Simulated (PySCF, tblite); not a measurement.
**C4H5PSSe: geometry, infrared bands and NMR shifts**

Wanted: the infrared bands and NMR shifts of C4H5PSSe (`[Se]=[PH2]c1ccsc1`), by calculation.

Programs: tblite 0.8.0 and PySCF 2.14.0, with density-fitted response routines of our own. Each step states its level of theory. These are calculated values for one molecule in the gas phase, unless marked as measured. Atoms are numbered from 0 throughout.

## 1. The starting structure

12 atoms, charge 0, multiplicity 1; geometry from: force field or distance geometry start.

Bonds of the start (Å): Se0–P1 2.07, P1–C2 1.80, C2–C3 1.35, C3–C4 1.36, C4–S5 1.80, S5–C6 1.85, C6–C2 1.37, P1–H7 1.42, P1–H8 1.40, C3–H9 1.12, C4–H10 1.08, C6–H11 1.07.

## 2. Geometry optimisation with GFN2-xTB

Job settings and geometry (Å):

```
{"job": {"kind": "relax", "xc": "GFN2-xTB", "basis": "xTB"}, "charge": 0, "multiplicity": 1}
Se     2.756400     1.403900    -0.810300
P      1.841900    -0.239700     0.049200
C      0.072000     0.113700     0.062100
C     -0.866000    -0.847700    -0.045600
C     -2.172700    -0.485900    -0.021700
S     -2.236200     1.312500     0.114800
C     -0.383900     1.403000     0.152600
H      2.257900    -0.643300     1.349900
H      2.134400    -1.227800    -0.902800
H     -0.590200    -1.932600    -0.116300
H     -3.030300    -1.145100    -0.099700
H      0.217800     2.288200     0.241800
```

Started as:

```sh
$ OMP_NUM_THREADS=1 python probes_run.py task.json out
```

This one command runs all jobs of the session in turn.

The log of the run:

```text
step      E/eV     max force
  0    -544.80737    4.566
  1    -545.14488    1.786
  2    -545.28934    1.035
  3    -545.45292    1.461
  4    -545.54362    1.175
  5    -545.64523    0.477
  6    -545.65879    0.298
  7    -545.66949    0.271
  8    -545.67566    0.231
  9    -545.68051    0.191
 10    -545.68375    0.149
 11    -545.68610    0.144
 12    -545.68822    0.157
 13    -545.69052    0.162
 14    -545.69241    0.137
 15    -545.69323    0.051
 16    -545.69350    0.045
 17    -545.69377    0.054
 18    -545.69426    0.093
 19    -545.69493    0.102
 20    -545.69556    0.064
 21    -545.69598    0.055
 22    -545.69632    0.051
 23    -545.69680    0.079
 24    -545.69748    0.098
 25    -545.69819    0.076
 26    -545.69870    0.061
 27    -545.69908    0.063
 28    -545.69948    0.068
 29    -545.69989    0.059
 30    -545.70020    0.040
 31    -545.70041    0.041
 32    -545.70061    0.047
 33    -545.70087    0.053
 34    -545.70113    0.042
 35    -545.70127    0.027
 36    -545.70135    0.024
 37    -545.70145    0.029
 38    -545.70164    0.044
 39    -545.70201    0.064
 40    -545.70256    0.069
 41    -545.70316    0.079
 42    -545.70374    0.086
 43    -545.70438    0.087
 44    -545.70528    0.101
 45    -545.70670    0.106
 46    -545.70824    0.096
 47    -545.70937    0.096
 48    -545.71029    0.090
 49    -545.71095    0.118
 50    -545.71178    0.104
 51    -545.71242    0.071
 52    -545.71300    0.077
 53    -545.71339    0.075
 54    -545.71406    0.055
 55    -545.71446    0.034
 56    -545.71461    0.029
 57    -545.71469    0.028
 58    -545.71477    0.026
 59    -545.71488    0.019
 60    -545.71493    0.019
 61    -545.71499    0.022
 62    -545.71504    0.021
 63    -545.71508    0.020
 64    -545.71513    0.021
 65    -545.71517    0.017
 66    -545.71521    0.018
 67    -545.71524    0.019
 68    -545.71530    0.018
 69    -545.71537    0.024
 70    -545.71544    0.020
 71    -545.71547    0.010
```

Along the way: (not every step is listed)

| step | energy from step 0 (eV) | largest force (eV/Å) |
| --- | --- | --- |
| 0 | 0.0000 | 4.5655 |
| 1 | -0.3375 | 1.7855 |
| 2 | -0.4820 | 1.0349 |
| 3 | -0.6455 | 1.4605 |
| 4 | -0.7363 | 1.1752 |
| 5 | -0.8379 | 0.4771 |
| 6 | -0.8514 | 0.2982 |
| 7 | -0.8621 | 0.2705 |
| 8 | -0.8683 | 0.2311 |
| 13 | -0.8832 | 0.1618 |
| 18 | -0.8869 | 0.0932 |
| 23 | -0.8894 | 0.0794 |
| 28 | -0.8921 | 0.0681 |
| 33 | -0.8935 | 0.0531 |
| 38 | -0.8943 | 0.0444 |
| 43 | -0.8970 | 0.0866 |
| 48 | -0.9029 | 0.0897 |
| 53 | -0.9060 | 0.0746 |
| 58 | -0.9074 | 0.0256 |
| 63 | -0.9077 | 0.0197 |
| 66 | -0.9078 | 0.0180 |
| 67 | -0.9079 | 0.0190 |
| 68 | -0.9079 | 0.0181 |
| 69 | -0.9080 | 0.0236 |
| 70 | -0.9081 | 0.0200 |
| 71 | -0.9081 | 0.0099 |

Close pairs (by a distance rule), those that changed most:

| bond | before (Å) | after (Å) | change (Å) |
| --- | --- | --- | --- |
| S5–C6 | 1.855 | 1.707 | -0.147 |
| C4–S5 | 1.805 | 1.723 | -0.082 |
| C2–C3 | 1.347 | 1.421 | +0.074 |
| C3–H9 | 1.122 | 1.075 | -0.046 |
| P1–H7 | 1.424 | 1.398 | -0.026 |
| C4–H10 | 1.084 | 1.072 | -0.012 |
| P1–C2 | 1.805 | 1.798 | -0.007 |
| C2–C6 | 1.371 | 1.365 | -0.005 |

The end geometry stands in the next job.

## 3. Harmonic vibrations with GFN2-xTB

Job settings and geometry (Å):

```
{"job": {"kind": "ir", "xc": "GFN2-xTB", "basis": "xTB"}, "charge": 0, "multiplicity": 1}
Se     3.051681     1.579671    -0.191023
P      1.888314    -0.120976    -0.063933
C      0.105363     0.102627    -0.012354
C     -0.854652    -0.942272     0.070506
C     -2.121016    -0.464732     0.094076
S     -2.173038     1.255896     0.016534
C     -0.468893     1.340754    -0.048079
H      2.120637    -0.963596     1.027225
H      2.050905    -1.072640    -1.075679
H     -0.595894    -1.985267     0.111055
H     -3.038531    -1.016154     0.152674
H      0.036321     2.286003    -0.107030
```

The log of the run:

```text
mode    cm-1     km/mol
  1      41.2      2.47
  2      83.2      1.86
  3     156.2      0.79
  4     231.9      0.72
  5     395.7     13.23
  6     405.6      0.02
  7     487.3      0.54
  8     532.5      8.34
  9     554.4      2.37
 10     616.2      6.55
 11     751.6     13.92
 12     759.1     16.65
 13     775.8      0.11
 14     807.7      9.48
 15     830.7      0.96
 16     839.9    460.98
 17     875.6     22.34
 18     894.7     59.80
 19    1063.9     97.28
 20    1072.9     94.33
 21    1085.5     15.31
 22    1155.7     24.84
 23    1334.5     43.79
 24    1441.5     49.68
 25    1518.5      5.43
 26    2200.5    128.01
 27    2225.5    222.87
 28    3127.7      4.71
 29    3146.0      0.78
 30    3163.4      3.13
```

The strongest bands and the atoms that carry them (share of the mass-weighted mode):

| cm⁻¹ | km/mol | atoms |
| --- | --- | --- |
| 840 | 461.0 | H7 36 %, H8 36 % |
| 895 | 59.8 | C3 27 %, C2 16 %, C6 14 %, H10 13 % |
| 1064 | 97.3 | H8 29 %, H7 29 %, H11 20 %, H9 10 % |
| 1073 | 94.3 | H9 27 %, H10 18 %, H8 17 %, H7 17 % |
| 1334 | 43.8 | C2 38 %, C3 29 %, C4 12 % |
| 1442 | 49.7 | C2 37 %, C6 27 %, C3 19 %, C4 15 % |
| 2200 | 128.0 | H8 54 %, H7 42 % |
| 2226 | 222.9 | H7 55 %, H8 43 % |

## 4. Nuclear shieldings: PBE0/pcSseg-1

The job, as its differences from that of step 3:

```diff
@@ -1,2 +1,2 @@
-{"job": {"kind": "ir", "xc": "GFN2-xTB", "basis": "xTB"}, "charge": 0, "multiplicity": 1}
+{"job": {"kind": "nmr", "xc": "PBE0", "basis": "pcSseg-1"}, "charge": 0, "multiplicity": 1}
 Se     3.051681     1.579671    -0.191023
```

With the program's defaults for keys left out, this is: GIAO PBE0/pcSseg-1 NMR shielding, non-relativistic, gas phase.

The log of the run:

```text
coarse grid: 53144 points
cycle   1  E = -3295.4300623498  dE =  3.746e-01  |g| = 7.090e-01  |ddm| = 3.780e+00
cycle   2  E = -3295.4074459100  dE =  2.262e-02  |g| = 5.179e-01  |ddm| = 1.545e+00
cycle   3  E = -3295.4667033242  dE = -5.926e-02  |g| = 2.409e-01  |ddm| = 1.191e+00
cycle   4  E = -3295.4824617409  dE = -1.576e-02  |g| = 4.097e-02  |ddm| = 3.572e-01
cycle   5  E = -3295.4825582439  dE = -9.650e-05  |g| = 2.161e-02  |ddm| = 5.262e-02
cycle   6  E = -3295.4826868262  dE = -1.286e-04  |g| = 3.536e-03  |ddm| = 3.092e-02
cycle   7  E = -3295.4826898886  dE = -3.062e-06  |g| = 1.431e-03  |ddm| = 6.014e-03
final grid: 108440 points
cycle   8  E = -3295.4827280867  dE =  5.586e-07  |g| = 2.057e-03  |ddm| = 3.564e-03
cycle   9  E = -3295.4827262608  dE =  1.826e-06  |g| = 3.302e-03  |ddm| = 5.359e-03
cycle  10  E = -3295.4827291467  dE = -2.886e-06  |g| = 4.674e-04  |ddm| = 3.635e-03
cycle  11  E = -3295.4827292033  dE = -5.659e-08  |g| = 3.195e-05  |ddm| = 5.462e-04
cycle  12  E = -3295.4827292035  dE = -2.838e-10  |g| = 6.925e-06  |ddm| = 4.607e-05
converged SCF energy = -3295.4827292035

GIAO shielding tensors (ppm)
atom      isotropic    diamagn.    paramagn.     s11        s22        s33       span
  0 Se    2465.759    3000.404    -534.645   2300.320   2437.557   2659.401    359.080
  1 P      379.198     963.574    -584.376    267.512    321.070    549.011    281.499
  2 C       54.195     265.625    -211.429    -10.418     38.533    134.471    144.890
  3 C       57.347     251.135    -193.788    -24.997     44.838    152.200    177.197
  4 C       49.632     260.467    -210.835    -35.925     46.528    138.295    174.220
  5 S      254.277    1056.169    -801.892    106.072    238.280    418.479    312.407
  6 C       37.071     255.507    -218.436    -58.328     21.355    148.187    206.515
  7 H       23.830      26.670      -2.840     16.859     22.354     32.278     15.418
  8 H       23.822      26.652      -2.830     16.838     22.328     32.299     15.461
  9 H       24.552      31.792      -7.240     20.811     25.710     27.135      6.324
 10 H       24.299      30.563      -6.264     20.900     24.715     27.283      6.384
 11 H       23.506      31.326      -7.820     18.480     22.122     29.916     11.436
```

Wall time 24 s (1 thread of Arm Neoverse V2, shared host); peak memory 0.8 GiB.

Shifts follow as δ = σ(reference) − σ, with reference shieldings (ppm) from runs at the same level and on the same kind of geometry: 1H TMS 31.72, 13C TMS 186.9, 31P H3PO4 318.4, 77Se Me2Se 1758, 33S CS2 504. The references are single molecules in the gas phase, so shifts against H2O, NH3, PH3, H3PO4 or CFCl3 are not on the usual liquid scales and can be off by tens of ppm. Atoms listed in one row are averaged.

| atoms | environment | σ (ppm) | δ (ppm) |
| --- | --- | --- | --- |
| C6 | aromatic CH next to the ring sulfur | 37.1 | 149.9 |
| C4 | aromatic CH next to the ring sulfur | 49.6 | 137.3 |
| C2 | substituted aromatic carbon | 54.2 | 132.7 |
| C3 | aromatic CH | 57.3 | 129.6 |
| H11 | hydrogen on an aromatic CH next to the ring sulfur | 23.51 | 8.21 |
| H7, H8 | hydrogen on a phosphorus bonded to C, Se | 23.83 | 7.89 |
| H10 | hydrogen on an aromatic CH next to the ring sulfur | 24.30 | 7.42 |
| H9 | hydrogen on an aromatic CH | 24.55 | 7.16 |
| Se0 | selenium bonded to P | 2466 | -707 |
| P1 | phosphorus bonded to C, Se, 2 H | 379.2 | -60.8 |
| S5 | aromatic ring sulfur | 254 | 249 |

Charges from the same density, by scheme (e):

| atoms | Mulliken | IAO | Hirshfeld | ESP fit |
| --- | --- | --- | --- | --- |
| Se0 | -0.47 | -0.53 | -0.29 | -0.25 |
| P1 | 0.54 | 0.77 | 0.28 | -0.30 |
| C2 | -0.43 | -0.29 | -0.08 | 0.28 |
| C3 | 0.00 | -0.18 | -0.07 | -0.29 |
| C4 | -0.27 | -0.31 | -0.08 | -0.27 |
| S5 | 0.29 | 0.38 | 0.14 | 0.11 |
| C6 | -0.19 | -0.29 | -0.07 | -0.27 |

Mayer bond orders: Se0–P1 1.54, P1–C2 0.87, C2–C3 1.21, C3–C4 1.61, C4–S5 1.18, S5–C6 1.21, C6–C2 1.57.

Ring of atoms C2, C3, C4, S5, C6: NICS(0) -11.9, NICS(1) -11.4, NICS(1)zz -26.5 ppm (means of both faces).

## 5. Summary of results

| quantity | value |
| --- | --- |
| strongest single infrared mode (GFN2-xTB) | 840 cm⁻¹, 461 km/mol |
| zero-point energy (GFN2-xTB) | 46.6 kcal/mol |
| 13C shifts against TMS (PBE0/pcSseg-1) | 149.9, 137.3, 132.7, 129.6 ppm |
| 1H shifts against TMS (PBE0/pcSseg-1, means over atoms taken as alike) | 8.21, 7.89, 7.42, 7.16 ppm |
| 77Se shifts against Me2Se (PBE0/pcSseg-1) | -707 ppm |
| 31P shifts against H3PO4 (PBE0/pcSseg-1) | -60.8 ppm |
| 33S shifts against CS2 (PBE0/pcSseg-1) | 249 ppm |

What this shows: Relaxing lowered the energy by 0.908 eV in 71 steps; the close pair that moved most is S5–C6, from 1.855 to 1.707 Å. All 30 modes are real, so the xTB geometry is a minimum. The strongest single mode, at 840 cm⁻¹, moves mainly H7 and H8. GFN2-xTB is a fitted tight-binding method: band positions and strengths are rough. Its intensities can rank the bands wrongly. At PBE0/pcSseg-1: The widest tensor belongs to Se0: span 359 ppm, with a paramagnetic part of -535 ppm. NICS(1)zz of -26 ppm above the planar ring from C2 marks a diatropic (aromatic) ring current. Spin-orbit coupling is left out, which matters for shieldings and couplings at and beside the heavy atoms.
